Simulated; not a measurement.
# TaS3: one candidate structure

Aim: relax TaS3 from this start, A15 type (Pm-3n, No. 223), and see where it ends.

Method: DFT PBE, scalar-relativistic, plane waves, PAW.

4 further runs of the same task are left out: 4 set aside as unsound or not needed.

## Step 1: The system as given

It takes space group Pm-3n (No. 223, cubic). The conventional cell has a = 5.490 Å, b = 5.490 Å, c = 5.490 Å, α = 90.00°, β = 90.00°, γ = 90.00°. Ta (site symmetry m-3) is surrounded by 12 S at 3.07 Å. S (site symmetry -4m2) has 2 S at 2.74 Å and 4 Ta at 3.07 Å as nearest neighbours.

Structure file:

```xyz
8
Lattice="5.4896 0.0000 0.0000 0.0000 5.4896 0.0000 0.0000 0.0000 5.4896" Properties=species:S:1:pos:R:3 pbc="T T T"
Ta    0.0000    0.0000    0.0000
Ta    2.7448    2.7448    2.7448
S     0.0000    2.7448    1.3724
S     0.0000    2.7448    4.1172
S     1.3724    0.0000    2.7448
S     4.1172    0.0000    2.7448
S     2.7448    4.1172    0.0000
S     2.7448    1.3724    0.0000
```

## Step 2: A first look at the start

input.yaml reads:

```yaml
crystal:
  lattice:
    - [5.4895544472, 0.0, 0.0]
    - [0.0, 5.4895544472, 0.0]
    - [0.0, 0.0, 5.4895544472]
  atoms:
    - { symbol: Ta, position: [0.0, 0.0, 0.0] }
    - { symbol: Ta, position: [0.5, 0.5, 0.5] }
    - { symbol: S, position: [0.0, 0.5, 0.25] }
    - { symbol: S, position: [0.0, 0.5, 0.75] }
    - { symbol: S, position: [0.25, 0.0, 0.5] }
    - { symbol: S, position: [0.75, 0.0, 0.5] }
    - { symbol: S, position: [0.5, 0.75, 0.0] }
    - { symbol: S, position: [0.5, 0.25, 0.0] }
basis:
  ecutwfc: 420
kpoints:
  mp_grid: { grid: [4, 4, 4] }
hamiltonian:
  xc: pbe
scf:
  occupations: { method: gaussian, width: 0.1 }
  lower_state_search: "off"
output:
  forces: true
  stress: true
  eigenvalues: true
```

Command:

```sh
$ dft run input.yaml --threads 1 --pin off --max-ram 2560MiB --backend cpu --events-out ev --progress --plain --runs-dir out
```

The log of the run, cut to the lines that bear on the results:

```text
Warning: RAYON_NUM_THREADS=1 ignored (pool sized by the plan → 1); use --threads N
[...]
Pseudopotentials: kind: paw
Pseudopotential: Ta, paw, valence charge 13, recommended cutoff 420 eV (normal), Ta.paw
Pseudopotential: S, paw, valence charge 6, recommended cutoff 420 eV (normal), S.paw
Functional definition: PBE
[...]
Crystal: 8 atoms, lattice volume = 165.429 Å³
Basis set: ecut = 420 eV, 3239 PW (Γ), exchange–correlation on 80×80×80 points (8 copies of the dense FFT grid, shifted against one another)
Bands: 39, of which v1, the nominal top of the filled ones, is band 31 counted from 1 (30 counted from 0)
Symmetry: 48 space group operations
Space group: Pm-3n (ITA 223), of the structure as read, at distance tolerance 5.5e-5 Å
k-points: 10 of 64
[...]
SCF iter   1: F=—  HF=-25273.579380 eV  |F-HF|=—  |Δ(HF+E_count)|=         —  Δρ=4.19e-3  dr2=4.45e-2  ethr=1.77e-3  ⟨swp⟩=5.1  Hψ=1539  notcnv=0
[...]
SCF iter   6: F=-25273.579563 eV  HF=-25273.579563 eV  |F-HF|=8.85e-9  |Δ(HF+E_count)|=   1.95e-7  Δρ=3.76e-6  dr2=2.47e-8  ethr=1.61e-10  ⟨swp⟩=7.8  Hψ=1692  notcnv=0
[...]
SCF converged after 6 iterations
Free energy (F): -25273.579563 eV
[...]
E sigma→0 (E₀):  -25273.558069 eV
Entropy (-TS):   -0.042987 eV (-5.373 meV/atom)
Fermi energy:    8.835497 eV
[...]
--- Forces (eV/Å), atoms counted from 1 ---
  atom   1  Ta     0.00000000     0.00000000    -0.00000000
  atom   2  Ta     0.00000000    -0.00000000     0.00000000
  atom   3  S      0.00000000     0.00000000     0.00000000
  atom   4  S      0.00000000     0.00000000     0.00000000
  atom   5  S      0.00000000    -0.00000000     0.00000000
  atom   6  S      0.00000000     0.00000000     0.00000000
  atom   7  S      0.00000000     0.00000000     0.00000000
  atom   8  S     -0.00000000     0.00000000     0.00000000
[...]
--- Stress (GPa, compression-positive) ---
      -21.795801       0.000000       0.000000
        0.000000     -21.795801       0.000000
        0.000000       0.000000     -21.795801
  P = ⅓ Tr σ = -21.7958 GPa (-217.958 kbar)
--- Band table (eV; the first three rows and the last of 10) ---
[...]
```

Wall time 3.6 s (1 thread of Arm Neoverse V2, shared host); peak memory 0.38 GiB.

From the probe: pressure -21.8 GPa, largest force 0.00 eV/Å, gap on this mesh none (metal). With stress or forces this large, a rough relaxation on a coarse mesh goes ahead of the careful one.

## Step 3: A loose first relaxation

input.yaml, as its differences from that of step 2:

```diff
@@ -27 +27,6 @@
   eigenvalues: true
+relax:
+  adjacent_minimum: "off"
+  f_tol: 0.04
+  max_steps: 70
+  cell: { stress_tol: 0.4 }
```

Command:

```sh
$ dft run input.yaml --threads 1 --pin off --max-ram 2560MiB --backend cpu --events-out ev --progress --plain --runs-dir out
```

The log of the run:

```text
Warning: RAYON_NUM_THREADS=1 ignored (pool sized by the plan → 1); use --threads N
Engine: dft, aarch64-unknown-linux-gnu
[... 4 set-up lines as earlier in the session ...]
  parameter kappa = 0.804
  parameter beta = 0.06672455060314922
  exchange = pbe_x(kappa = kappa, mu = beta*pi^2/3)
  correlation = pbe_c(beta = beta)
Crystal: 8 atoms, lattice volume = 165.429 Å³
Basis set: ecut = 420 eV, 3239 PW (Γ), exchange–correlation on 80×80×80 points (8 copies of the dense FFT grid, shifted against one another)
Bands: 39, of which v1, the nominal top of the filled ones, is band 31 counted from 1 (30 counted from 0)
[... 2 set-up lines as earlier in the session ...]
k-points: 10 of 64
Non-local potential: Ta, projectors of the file, l = 0: 3, l = 1: 2, l = 2: 2, l = 3: 1
Non-local potential: S, projectors of the file, l = 0: 2, l = 1: 2, l = 2: 2
PAW form: soft (Blöchl's): semilocal exchange-correlation on the pseudo side does not see the compensation charge
PAW one-centre angular grid: Ta, 590 points (default); XC on 64 Gauss nodes
PAW one-centre angular grid: S, 110 points (default); XC on 64 Gauss nodes
Initial density: superposition of atomic densities (neutral atoms: chi_scale 0, normalization atom), corrected by the library's trained network
Initial wavefunctions: pseudopotential atomic-orbital guess
Functional: x = pbe(κ = 0.804, μ = 0.2195149727645171), c = pbe(β = 0.06672455060314922)
SCF iter   1: F=—  HF=-25273.579380 eV  |F-HF|=—  |Δ(HF+E_count)|=         —  Δρ=4.19e-3  dr2=4.45e-2  ethr=1.77e-3  ⟨swp⟩=5.1  Hψ=1539  notcnv=0
preconditioner: auto → Kerker (q_TF=auto, 2.317 Å⁻¹)  [metal: Δε(μ)=0.030 eV  Ē_g=6.608 eV  σ=0.100 eV  W_gap=0.17  n_scr=32 (ndim 8)  ℏωp=19.6 eV  f_vac=0.000  D(μ)=8.68/eV (n_scr^D=80)]
SCF iter   2: F=—  HF=-25273.578315 eV  |F-HF|=—  |Δ(HF+E_count)|=   1.07e-3  Δρ=2.31e-3  dr2=1.09e-2  ethr=7.18e-5  ⟨swp⟩=1.0  Hψ=470  notcnv=0
SCF iter   3: F=—  HF=-25273.578845 eV  |F-HF|=—  |Δ(HF+E_count)|=   5.30e-4  Δρ=3.24e-4  dr2=1.57e-4  ethr=1.75e-5  ⟨swp⟩=2.3  Hψ=504  notcnv=0
SCF iter   4: F=—  HF=-25273.578878 eV  |F-HF|=—  |Δ(HF+E_count)|=   3.31e-5  Δρ=6.56e-5  dr2=6.38e-6  ethr=2.54e-7  ⟨swp⟩=2.4  Hψ=573  notcnv=0
SCF iter   5: F=—  HF=-25273.579562 eV  |F-HF|=—  |Δ(HF+E_count)|=   6.84e-4  Δρ=1.60e-5  dr2=7.94e-7  ethr=1.03e-8  ⟨swp⟩=2.6  Hψ=610  notcnv=0
SCF iter   6: F=-25273.579563 eV  HF=-25273.579563 eV  |F-HF|=8.79e-9  |Δ(HF+E_count)|=   1.94e-7  Δρ=3.76e-6  dr2=2.47e-8  ethr=1.61e-10  ⟨swp⟩=7.8  Hψ=1692  notcnv=0
SCF 1 converged in 6 iterations: F = -25273.579563 eV  dr2 = 2.47e-8
relax step   1: F+E_penalty+E_count = -25273.57956264 eV  Δ(F+E_penalty+E_count) = +0.000e0 eV  max|allowed force component| = 1.619e-17 eV/Å  Δτ_max = 0.0000 Å  P = -21.796 GPa  Ω = 165.429 Å³  (6 SCF iters, dr2 threshold 1.00e-7 eV, accepted)
Crystal: 8 atoms, lattice volume = 142.395 Å³
Basis set: ecut = 420 eV, 2801 PW (Γ), exchange–correlation on 80×80×80 points (8 copies of the dense FFT grid, shifted against one another)
Initial density: handed on by an earlier stage of this run
Initial wavefunctions: those handed on with the density
iter 1 solved again at ethr=1.44e-3 eV; its pass at ethr=3.10e-3 eV (dr2=8.94e-1 eV) is discarded
SCF iter   1: F=—  HF=-25276.462292 eV  |F-HF|=—  |Δ(HF+E_count)|=         —  Δρ=1.55e-2  dr2=8.84e-1  ethr=1.44e-3  ⟨swp⟩=1.0  Hψ=1977  notcnv=0
preconditioner: auto → Kerker (q_TF=auto, 2.375 Å⁻¹)  [metal: Δε(μ)=0.031 eV  Ē_g=7.309 eV  σ=0.100 eV  W_gap=0.17  n_scr=26 (ndim 8)  ℏωp=21.1 eV  f_vac=0.000  D(μ)=7.39/eV (n_scr^D=80)]
SCF iter   2: F=—  HF=-25276.377160 eV  |F-HF|=—  |Δ(HF+E_count)|=   8.51e-2  Δρ=7.62e-3  dr2=2.19e-1  ethr=1.43e-3  ⟨swp⟩=1.0  Hψ=390  notcnv=0
SCF iter   3: F=—  HF=-25276.347128 eV  |F-HF|=—  |Δ(HF+E_count)|=   3.00e-2  Δρ=1.07e-3  dr2=1.71e-3  ethr=3.54e-4  ⟨swp⟩=2.1  Hψ=456  notcnv=0
SCF iter   4: F=—  HF=-25276.347199 eV  |F-HF|=—  |Δ(HF+E_count)|=   7.10e-5  Δρ=2.01e-4  dr2=5.33e-5  ethr=2.75e-6  ⟨swp⟩=2.4  Hψ=614  notcnv=0
SCF iter   5: F=—  HF=-25276.347337 eV  |F-HF|=—  |Δ(HF+E_count)|=   1.38e-4  Δρ=4.78e-5  dr2=2.65e-6  ethr=8.60e-8  ⟨swp⟩=2.3  Hψ=580  notcnv=0
SCF iter   6: F=-25276.347339 eV  HF=-25276.347339 eV  |F-HF|=1.54e-8  |Δ(HF+E_count)|=   2.21e-6  Δρ=6.03e-6  dr2=4.28e-8  ethr=1.29e-9  ⟨swp⟩=6.5  Hψ=1633  notcnv=0
SCF 2 converged in 6 iterations: F = -25276.347339 eV  dr2 = 4.28e-8
relax step   2: F+E_penalty+E_count = -25276.34733935 eV  Δ(F+E_penalty+E_count) = -2.768e0 eV  max|allowed force component| = 1.000e-16 eV/Å  Δτ_max = 0.0000 Å  P = -15.515 GPa  Ω = 142.395 Å³  energy of the carried Pulay correction = +1.700e-3 eV  (6 SCF iters, dr2 threshold 8.00e-7 eV, accepted)
Crystal: 8 atoms, lattice volume = 121.605 Å³
Basis set: ecut = 420 eV, 2373 PW (Γ), exchange–correlation on 80×80×80 points (8 copies of the dense FFT grid, shifted against one another)
iter 1 solved again at ethr=1.23e-3 eV; its pass at ethr=3.10e-3 eV (dr2=7.60e-1 eV) is discarded
SCF iter   1: F=—  HF=-25277.642881 eV  |F-HF|=—  |Δ(HF+E_count)|=         —  Δρ=1.61e-2  dr2=7.59e-1  ethr=1.23e-3  ⟨swp⟩=1.2  Hψ=2251  notcnv=0
preconditioner: auto → Kerker (q_TF=auto, 2.439 Å⁻¹)  [metal: Δε(μ)=0.037 eV  Ē_g=8.287 eV  σ=0.100 eV  W_gap=0.21  n_scr=26 (ndim 8)  ℏωp=22.8 eV  f_vac=0.000  D(μ)=7.23/eV (n_scr^D=80)]
SCF iter   2: F=—  HF=-25277.553681 eV  |F-HF|=—  |Δ(HF+E_count)|=   8.92e-2  Δρ=8.57e-3  dr2=2.17e-1  ethr=1.22e-3  ⟨swp⟩=1.0  Hψ=390  notcnv=0
SCF iter   3: F=—  HF=-25277.513406 eV  |F-HF|=—  |Δ(HF+E_count)|=   4.03e-2  Δρ=1.18e-3  dr2=2.78e-3  ethr=3.50e-4  ⟨swp⟩=2.1  Hψ=529  notcnv=0
SCF iter   4: F=—  HF=-25277.513179 eV  |F-HF|=—  |Δ(HF+E_count)|=   2.27e-4  Δρ=3.07e-4  dr2=1.37e-4  ethr=4.48e-6  ⟨swp⟩=2.1  Hψ=567  notcnv=0
SCF iter   5: F=—  HF=-25277.513001 eV  |F-HF|=—  |Δ(HF+E_count)|=   1.79e-4  Δρ=3.64e-5  dr2=1.19e-6  ethr=2.21e-7  ⟨swp⟩=2.1  Hψ=522  notcnv=0
SCF iter   6: F=-25277.513002 eV  HF=-25277.513002 eV  |F-HF|=3.72e-8  |Δ(HF+E_count)|=   9.13e-7  Δρ=6.74e-6  dr2=7.62e-8  ethr=1.29e-9  ⟨swp⟩=6.7  Hψ=1614  notcnv=0
SCF 3 converged in 6 iterations: F = -25277.513002 eV  dr2 = 7.62e-8
relax step   3: F+E_penalty+E_count = -25277.51300179 eV  Δ(F+E_penalty+E_count) = -1.166e0 eV  max|allowed force component| = 9.208e-17 eV/Å  Δτ_max = 0.0000 Å  P = -0.097 GPa  Ω = 121.605 Å³  energy of the carried Pulay correction = +3.470e-3 eV  (6 SCF iters, dr2 threshold 8.00e-7 eV, accepted)
Basis set: ecut = 420 eV, 2373 PW (Γ), exchange–correlation on 72×72×72 points (8 copies of the dense FFT grid, shifted against one another)
Initial wavefunctions: pseudopotential atomic-orbital guess (no wavefunctions were taken with the density)
iter 1 solved again at ethr=4.93e-8 eV; its pass at ethr=3.10e-3 eV (dr2=3.06e-5 eV) is discarded
SCF iter   1: F=—  HF=-25277.509950 eV  |F-HF|=—  |Δ(HF+E_count)|=         —  Δρ=1.10e-4  dr2=1.52e-6  ethr=4.93e-8  ⟨swp⟩=3.2  Hψ=2655  notcnv=0
preconditioner: auto → Kerker (q_TF=auto, 2.439 Å⁻¹)  [metal: Δε(μ)=0.049 eV  Ē_g=8.417 eV  σ=0.100 eV  W_gap=0.26  n_scr=26 (ndim 8)  ℏωp=22.8 eV  f_vac=0.000  D(μ)=6.46/eV (n_scr^D=56)]
SCF iter   2: F=—  HF=-25277.510638 eV  |F-HF|=—  |Δ(HF+E_count)|=   6.88e-4  Δρ=5.78e-5  dr2=3.76e-7  ethr=2.45e-9  ⟨swp⟩=2.1  Hψ=601  notcnv=0
iter 3 did not close the SCF: its close was put off for the readings that it lacked (scf_convergence_deferred on its scf_iter line)
SCF iter   3: F=-25277.510639 eV  HF=-25277.510639 eV  |F-HF|=3.39e-9  |Δ(HF+E_count)|=   1.48e-6  Δρ=2.73e-6  dr2=2.25e-9  ethr=6.07e-10  ⟨swp⟩=2.0  Hψ=681  notcnv=0
iter 4 did not close the SCF: its close was put off for the readings that it lacked (scf_convergence_deferred on its scf_iter line)
SCF iter   4: F=-25277.510639 eV  HF=-25277.510639 eV  |F-HF|=1.53e-10  |Δ(HF+E_count)|=   3.92e-9  Δρ=6.25e-7  dr2=2.43e-10  ethr=3.64e-12  ⟨swp⟩=2.7  Hψ=668  notcnv=0
iter 5 did not close the SCF: its close was put off for the readings that it lacked (scf_convergence_deferred on its scf_iter line)
SCF iter   5: F=-25277.510639 eV  HF=-25277.510639 eV  |F-HF|=1.09e-11  |Δ(HF+E_count)|=  1.82e-10  Δρ=9.83e-8  dr2=1.36e-11  ethr=1.00e-12  ⟨swp⟩=1.3  Hψ=462  notcnv=0
SCF iter   6: F=-25277.510639 eV  HF=-25277.510639 eV  |F-HF|=1.09e-11  |Δ(HF+E_count)|=  3.64e-12  Δρ=1.43e-8  dr2=1.45e-13  ethr=1.00e-12  ⟨swp⟩=1.8  Hψ=861  notcnv=0
SCF 4 converged in 6 iterations: F = -25277.510639 eV  dr2 = 1.45e-13
relax step   4: F+E_penalty+E_count = -25277.51063939 eV  Δ(F+E_penalty+E_count) = +2.362e-3 eV  max|allowed force component| = 8.529e-17 eV/Å  Δτ_max = 0.0000 Å  P = -0.100 GPa  Ω = 121.605 Å³  stress off target by 1.00e-1 GPa  SCF on the basis re-selected at this cell (its energy is not comparable with the rows above)  (6 SCF iters)
basis re-selected at this cell: Δ(F+E_penalty+E_count) = +2.362e-3 eV, ΔP = -0.004 GPa vs the last step (what re-selecting the basis moved, of the pressure what is left beyond the Pulay correction that the steps carried, after the strain that the cell walked since its last selection, with what the two solves' SCF thresholds leave and, on support functions, any second-order correction that the steps lacked; it is no measure of the basis error at this ecutwfc). The dense FFT grid was sized anew with the basis: this SCF ran on 36×36×36 points, the steps before it on 40×40×40, so part of this shift can come from that change (see relax.cell in the input reference). This SCF's stress stands 1.00e-1 GPa from its target on what of the cell is left free (relax.cell.stress_tol is 4.00e-1 GPa) and its largest allowed force component is 8.53e-17 eV/Å (relax.f_tol is 4.00e-2 eV/Å): within both
SCF converged after 6 iterations
Free energy (F): -25277.510639 eV
Harris-Foulkes:  -25277.510639 eV  (|F-HF|=1.09e-11)
Internal energy: -25277.478326 eV  (E = F + TS)
E sigma→0 (E₀):  -25277.494483 eV
Entropy (-TS):   -0.032313 eV (-4.039 meV/atom)
Fermi energy:    14.246365 eV
--- Per-component energies (eV) ---
  E_band       = -146.406801
  E_kinetic    = 1375.344338
  E_local      = -1668.938092  (includes V_loc(G=0)·N_el)
  E_nonlocal   = 199.510589
  E_hartree    = 569.153458
  E_xc         = -1022.113608
  E_vxc        = -936.852826  (∫ρ·V_xc dr)
  E_paw        = -20393.032240  (= ΣΔE_a)
  E_vpaw       = -253.778011  (= ΣTr[D̂ρ^β])
  E_aug_tail   = 0.000277  (compensation charges beyond the density's cutoff)
  E_ewald      = -4337.403049
  E_smearing   = -0.032313  (= −TS)
  E_closure    = -0.000000  (closes the sum)
  Σ components = -25277.510639   (vs F -25277.510639, Δ=0.00e0)
--- Forces (eV/Å), atoms counted from 1 ---
  atom   1  Ta     0.00000000    -0.00000000     0.00000000
  atom   2  Ta    -0.00000000     0.00000000     0.00000000
  atom   3  S      0.00000000     0.00000000     0.00000000
  atom   4  S     -0.00000000    -0.00000000    -0.00000000
  atom   5  S      0.00000000    -0.00000000    -0.00000000
  atom   6  S     -0.00000000     0.00000000     0.00000000
  atom   7  S     -0.00000000     0.00000000    -0.00000000
  atom   8  S      0.00000000    -0.00000000     0.00000000
  max |Σ_I F_I| component: 3.93e-17 eV/Å
--- Stress (GPa, compression-positive) ---
       -0.100333      -0.000000       0.000000
       -0.000000      -0.100333      -0.000000
        0.000000      -0.000000      -0.100333
  P = ⅓ Tr σ = -0.1003 GPa (-1.003 kbar)
--- Band table (eV; the first three rows and the last of 10) ---
  k-point 0: bands = ["-55.3946", "-55.3941", "-21.8199", "-21.8199", "-21.8199", "-21.8055", "-21.8055", "-21.8055", "-3.2910", "-0.6386", "-0.6386", "2.1291", "2.1291", "2.1291", "6.0235", "6.0235", "6.6633", "7.4879", "7.4879", "7.4879", "8.7086", "8.7086", "8.7086", "11.2823", "11.2823", "11.2823", "11.5416", "11.5416", "11.5416", "15.0599", "15.0599", "16.0569", "16.0569", "16.6368", "16.6885", "17.1412", "17.1412", "17.1412", "17.3800"]
  k-point 1: bands = ["-55.3945", "-55.3941", "-21.8198", "-21.8177", "-21.8177", "-21.8096", "-21.8075", "-21.8075", "-2.9651", "-1.0797", "-0.3557", "1.4480", "2.1067", "2.1067", "5.6894", "6.1599", "6.9190", "6.9190", "7.7543", "8.7352", "8.9819", "9.5746", "9.5746", "9.9786", "10.7411", "11.3407", "11.3407", "11.9140", "11.9140", "14.4839", "14.8970", "15.3951", "15.7647", "15.7647", "15.9165", "16.2177", "16.3558", "17.0073", "17.0073"]
  k-point 2: bands = ["-55.3943", "-55.3943", "-21.8166", "-21.8166", "-21.8126", "-21.8126", "-21.8123", "-21.8123", "-2.0930", "-2.0930", "0.4197", "0.4197", "2.0843", "2.0843", "5.9751", "5.9751", "6.5983", "6.5983", "8.8010", "8.8010", "9.7440", "9.7440", "10.1251", "10.1251", "11.2592", "11.2592", "11.4014", "11.4014", "12.9650", "12.9650", "14.1444", "14.1444", "15.4629", "15.4629", "15.9436", "15.9436", "16.4228", "16.4228", "16.6135"]
  k-point 9: bands = ["-55.3943", "-55.3943", "-21.8160", "-21.8160", "-21.8160", "-21.8160", "-21.8160", "-21.8160", "-0.2358", "-0.2358", "-0.2358", "-0.2358", "-0.2358", "-0.2358", "5.8664", "5.8664", "10.1718", "10.1718", "10.1718", "10.1718", "10.4433", "10.4433", "10.4433", "10.4433", "10.4433", "10.4433", "10.9650", "10.9650", "10.9650", "10.9650", "10.9650", "10.9650", "15.6366", "15.6366", "15.6366", "15.6366", "15.6366", "15.6366", "17.5032"]
--- Relaxed structure (3 steps of the walk, 3 accepted, 1 SCFs on fresh bases) ---
  F+E_penalty+E_count = -25277.51063939 eV   max|allowed force component| = 8.529e-17 eV/Å   (the final SCF, on the basis selected at the relaxed cell)
  cell:  # Å, volume = 121.6054 Å³
    - [4.954322888598, -4.1327246723309434e-33, -4.622231866529366e-33]
    - [-4.1327246723309434e-33, 4.954322888598, 0.0]
    - [-4.622231866529366e-33, 0.0, 4.954322888598]
  atoms:
    - { symbol: Ta, position: [-8.569885169770877e-35, -2.071664671903568e-34, -3.837262016315317e-35] }
    - { symbol: Ta, position: [0.5, 0.5, 0.5] }
    - { symbol: S, position: [-1.0616424911805701e-34, 0.5, 0.25] }
    - { symbol: S, position: [-7.108071068317408e-35, 0.5, 0.75] }
    - { symbol: S, position: [0.25, -1.077631082915218e-34, 0.5] }
    - { symbol: S, position: [0.75, -1.4207005798500765e-35, 0.5] }
    - { symbol: S, position: [0.5, 0.75, -1.0598152235537431e-35] }
    - { symbol: S, position: [0.5, 0.25, -1.0598152235537517e-35] }
```

It took 16 s on 1 thread of Arm Neoverse V2, shared host; peak memory 0.4 GiB.

Relaxation path:

| step | energy from step 1 (eV/cell) | largest force component (eV/Å) | pressure (GPa) | volume (Å³) |
| --- | --- | --- | --- | --- |
| 1 | 0.0000 | 0.0000 | -21.80 | 165.43 |
| 2 | -2.7678 | 0.0000 | -15.51 | 142.40 |
| 3 | -3.9334 | 0.0000 | -0.10 | 121.61 |
| 4 | -3.9311 | 0.0000 | -0.10 | 121.61 |

Step 1 is the start. Step 4 repeats the geometry before it on a plane-wave basis chosen anew for that cell, so its energy need not be comparable with the rows above.

|  | before | after | change |
| --- | --- | --- | --- |
| a (Å) | 5.490 | 4.954 | -9.7 % |
| b (Å) | 5.490 | 4.954 | -9.7 % |
| c (Å) | 5.490 | 4.954 | -9.7 % |
| volume (Å³/atom) | 20.68 | 15.20 | -26.5 % |
| shortest distance (Å) | 2.745 | 2.477 | -9.7 % |
| space group (0.01 Å) | Pm-3n | Pm-3n | same |

Forces and stress were held to the start's 48 operations: a distortion of lower symmetry was not tested.

[end of part 1 of 2]
